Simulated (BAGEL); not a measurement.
# BN2H5O (SMILES NB(N)O) at PBE0/cc-pVDZ (density fitting with qzvpp-jkfit)

Aim: the energy change on altering one bond length of BN2H5O at PBE0/cc-pVDZ (density fitting with qzvpp-jkfit), from 2 runs. 

Program for the calculation: BAGEL 1.2.2.

1 further run of the same task is left out (set aside as unsound or not needed).

**1. The molecule**

The species is BN2H5O (9 atoms), meant as a singlet with charge 0. SMILES: `NB(N)O`. The shape is that of a PBE0-D4/def2-TZVP optimisation.

Bond lengths: N1–B2 1.423 Å, B2–N3 1.415 Å, B2–O4 1.383 Å, N1–H5 1.003 Å, N1–H6 1.003 Å, N3–H7 1.003 Å, N3–H8 1.002 Å, O4–H9 0.957 Å. Angles: N1–B2–N3 121.8°, N1–B2–O4 121.9°, N3–B2–O4 116.3°, B2–N1–H5 123.7°, B2–N1–H6 123.0°, B2–N3–H7 121.0°, B2–N3–H8 124.5°, B2–O4–H9 113.8°, H5–N1–H6 113.3°, H7–N3–H8 114.5°.

**2. The energy at PBE0/cc-pVDZ (density fitting with qzvpp-jkfit)**

The input, dft.json:

```json
{ "bagel": [

{
  "title": "molecule",
  "basis": "cc-pvdz.json",
  "df_basis": "qzvpp-jkfit",
  "angstrom": true,
  "geometry": [
    { "atom": "N", "xyz": [   -0.441600,    0.751400,   -0.892900 ] },
    { "atom": "B", "xyz": [   -0.082800,   -0.088000,    0.198400 ] },
    { "atom": "N", "xyz": [    1.187800,   -0.706100,    0.277100 ] },
    { "atom": "O", "xyz": [   -0.955400,   -0.345100,    1.240700 ] },
    { "atom": "H", "xyz": [   -1.333400,    1.201500,   -0.978200 ] },
    { "atom": "H", "xyz": [    0.177000,    0.949400,   -1.657000 ] },
    { "atom": "H", "xyz": [    1.428400,   -1.295400,    1.052100 ] },
    { "atom": "H", "xyz": [    1.910600,   -0.605300,   -0.408900 ] },
    { "atom": "H", "xyz": [   -1.802000,    0.091400,    1.151700 ] }
  ]
},
{ "title": "ks", "xc_func": "pbe0", "charge": 0 },
{ "title": "print", "file": "orbitals.molden", "orbitals": true }

]}
```

The basis set cc-pVDZ is read from a file made from the Basis Set Exchange's data (not shown).

Command:

```console
$ BAGEL_NUM_THREADS=1 BAGEL dft.json > dft.out
```

The log of the run:

```text
* using 1 threads per process

  ===============================================================
  ===============================================================

  *** Geometry ***

  { "atom" : "N", "xyz" : [     -0.834503,      1.419940,     -1.687336 ] },
  { "atom" : "B", "xyz" : [     -0.156469,     -0.166296,      0.374922 ] },
  { "atom" : "N", "xyz" : [      2.244617,     -1.334336,      0.523643 ] },
  { "atom" : "O", "xyz" : [     -1.805444,     -0.652144,      2.344583 ] },
  { "atom" : "H", "xyz" : [     -2.519761,      2.270506,     -1.848530 ] },
  { "atom" : "H", "xyz" : [      0.334482,      1.794106,     -3.131276 ] },
  { "atom" : "H", "xyz" : [      2.699285,     -2.447951,      1.988181 ] },
  { "atom" : "H", "xyz" : [      3.610511,     -1.143851,     -0.772709 ] },
  { "atom" : "H", "xyz" : [     -3.405286,      0.172721,      2.176398 ] },

  Number of auxiliary basis functions:      396

  Since a DF basis is specified, we compute 2- and 3-index integrals:
    o Being stored without compression. Storage requirement is 0.021 GB

  Number of basis functions:       81
  Number of electrons      :       32

    * METHOD: MOLECULE                             0.11

  *** Kohn-Sham DFT ***

    * Removing 16532 points whose weight is below 1.00e-10
    * Grid points: 117622

  === Nuclear Repulsion ===
   117.0021557346

       - DIIS with orbital gradients will be used.

  === KS iteration (pbe0 / cc-pvdz.json) ===
      0       -188.15721128          0.11241201           0.48
      1       -181.48770353          0.16399804           0.38
      2       -170.80579572          0.20811941           0.40
      3       -207.46631037          0.07746682           0.46
      4       -209.14415608          0.06450881           0.46
      5       -212.42725149          0.01095542           0.41
      6       -212.45903758          0.00794645           0.31
      7       -212.48378982          0.00286737           0.32
      8       -212.48763986          0.00093460           0.32
      9       -212.48792257          0.00047820           0.31
     10       -212.48803839          0.00017594           0.32
     11       -212.48804959          0.00002403           0.30
     12       -212.48804969          0.00001773           0.27
     13       -212.48804985          0.00000132           0.30
     14       -212.48804985          0.00000080           0.37
     15       -212.48804985          0.00000037           0.34
     16       -212.48804985          0.00000004           0.35
     17       -212.48804985          0.00000001           0.34
     18       -212.48804985          0.00000001           0.44
    * SCF iteration converged.

    * Permanent dipole moment:
           (    0.047580,    -0.388819,     0.592812) a.u.

    * METHOD: KS                                   7.59

    * METHOD: PRINT                                0.01

  ===============================================================
```

Run time: 8.1 s. Hardware: 1 thread of Intel Xeon 6975P-C (Granite Rapids), shared host; peak memory 0.43 GiB.

**3. The distorted shape**

The input, job.json:

```json
{ "bagel" : [

{
  "title" : "molecule",
  "basis" : "cc-pvdz.json",
  "df_basis" : "qzvpp-jkfit",
  "angstrom" : true,
  "geometry" : [
    { "atom" : "N", "xyz" : [   -0.534400,    0.721697,   -0.778273 ] },
    { "atom" : "B", "xyz" : [   -0.175600,   -0.117703,    0.313027 ] },
    { "atom" : "N", "xyz" : [    1.095000,   -0.735803,    0.391727 ] },
    { "atom" : "O", "xyz" : [   -1.048200,   -0.374803,    1.355327 ] },
    { "atom" : "H", "xyz" : [   -1.426200,    1.171797,   -0.863573 ] },
    { "atom" : "H", "xyz" : [    0.177000,    0.949400,   -1.657000 ] },
    { "atom" : "H", "xyz" : [    1.335600,   -1.325103,    1.166727 ] },
    { "atom" : "H", "xyz" : [    1.817800,   -0.635003,   -0.294273 ] },
    { "atom" : "H", "xyz" : [   -1.894800,    0.061697,    1.266327 ] }
  ]
},
{ "title" : "ks", "xc_func" : "pbe0" },
{ "title" : "print", "file" : "orbitals.molden", "orbitals" : true }

]}
```

The basis set cc-pVDZ is read from a file made from the Basis Set Exchange's data (not shown).

Command:

```console
$ BAGEL_NUM_THREADS=1 BAGEL job.json > job.out
```

The log of the run:

```text
* using 1 threads per process

  ===============================================================
  ===============================================================

  *** Geometry ***

  { "atom" : "N", "xyz" : [     -1.009870,      1.363810,     -1.470723 ] },
  { "atom" : "B", "xyz" : [     -0.331836,     -0.222426,      0.591535 ] },
  { "atom" : "N", "xyz" : [      2.069250,     -1.390466,      0.740257 ] },
  { "atom" : "O", "xyz" : [     -1.980811,     -0.708275,      2.561197 ] },
  { "atom" : "H", "xyz" : [     -2.695127,      2.214375,     -1.631916 ] },
  { "atom" : "H", "xyz" : [      0.334482,      1.794106,     -3.131276 ] },
  { "atom" : "H", "xyz" : [      2.523918,     -2.504082,      2.204794 ] },
  { "atom" : "H", "xyz" : [      3.435144,     -1.199982,     -0.556095 ] },
  { "atom" : "H", "xyz" : [     -3.580653,      0.116590,      2.393011 ] },

  Number of auxiliary basis functions:      396

  Since a DF basis is specified, we compute 2- and 3-index integrals:
    o Being stored without compression. Storage requirement is 0.021 GB

  Number of basis functions:       81
  Number of electrons      :       32

    * METHOD: MOLECULE                             0.20

  *** Kohn-Sham DFT ***

    * Removing 16329 points whose weight is below 1.00e-10
    * Grid points: 117825

  === Nuclear Repulsion ===
   116.3357902956

       - DIIS with orbital gradients will be used.

  === KS iteration (pbe0 / cc-pvdz.json) ===
      0       -188.22497143          0.11180968           0.46
      1       -180.98467920          0.16450312           0.44
      2       -171.07192675          0.20630734           0.44
      3       -207.27244725          0.07655442           0.44
      4       -209.02753754          0.06608018           0.44
      5       -212.41144878          0.01071704           0.40
      6       -212.44904784          0.00747852           0.38
      7       -212.47094222          0.00254890           0.49
      8       -212.47410419          0.00073984           0.46
      9       -212.47427393          0.00038986           0.50
     10       -212.47435137          0.00015204           0.49
     11       -212.47436024          0.00001637           0.49
     12       -212.47436036          0.00000260           0.33
     13       -212.47436036          0.00000064           0.28
     14       -212.47436036          0.00000050           0.44
     15       -212.47436036          0.00000011           0.49
     16       -212.47436036          0.00000004           0.43
     17       -212.47436036          0.00000002           0.44
     18       -212.47436036          0.00000000           0.43
    * SCF iteration converged.

    * Permanent dipole moment:
           (    0.035414,    -0.393740,     0.609492) a.u.

    * METHOD: KS                                   9.28

    * METHOD: PRINT                                0.01

  ===============================================================
```

Run time: 9.9 s. Hardware: 1 thread of Intel Xeon 6975P-C (Granite Rapids), shared host; peak memory 0.43 GiB.

**4. Summary of results**

At PBE0/cc-pVDZ (density fitting with qzvpp-jkfit):

| quantity | value |
| --- | --- |
| first shape: total energy | -212.48805 Eh |
| first shape: dipole moment | 1.81 D |
| first shape: HOMO energy | -6.37 eV |
| first shape: LUMO energy | 1.69 eV |
| first shape: HOMO–LUMO gap | 8.06 eV |
| distorted shape: total energy | -212.47436 Eh |
| distorted shape: dipole moment | 1.85 D |
| distorted shape: HOMO energy | -6.32 eV |
| distorted shape: LUMO energy | 1.33 eV |
| distorted shape: HOMO–LUMO gap | 7.65 eV |
| energy change with the N1–H6 bond stretched from 1.003 to 1.153 Å | 0.373 eV |

With the N1–H6 bond stretched from 1.003 to 1.153 Å the energy rises by 0.37 eV (35.9 kJ/mol). The first shape isn't relaxed at this level, so the change isn't measured from a minimum.
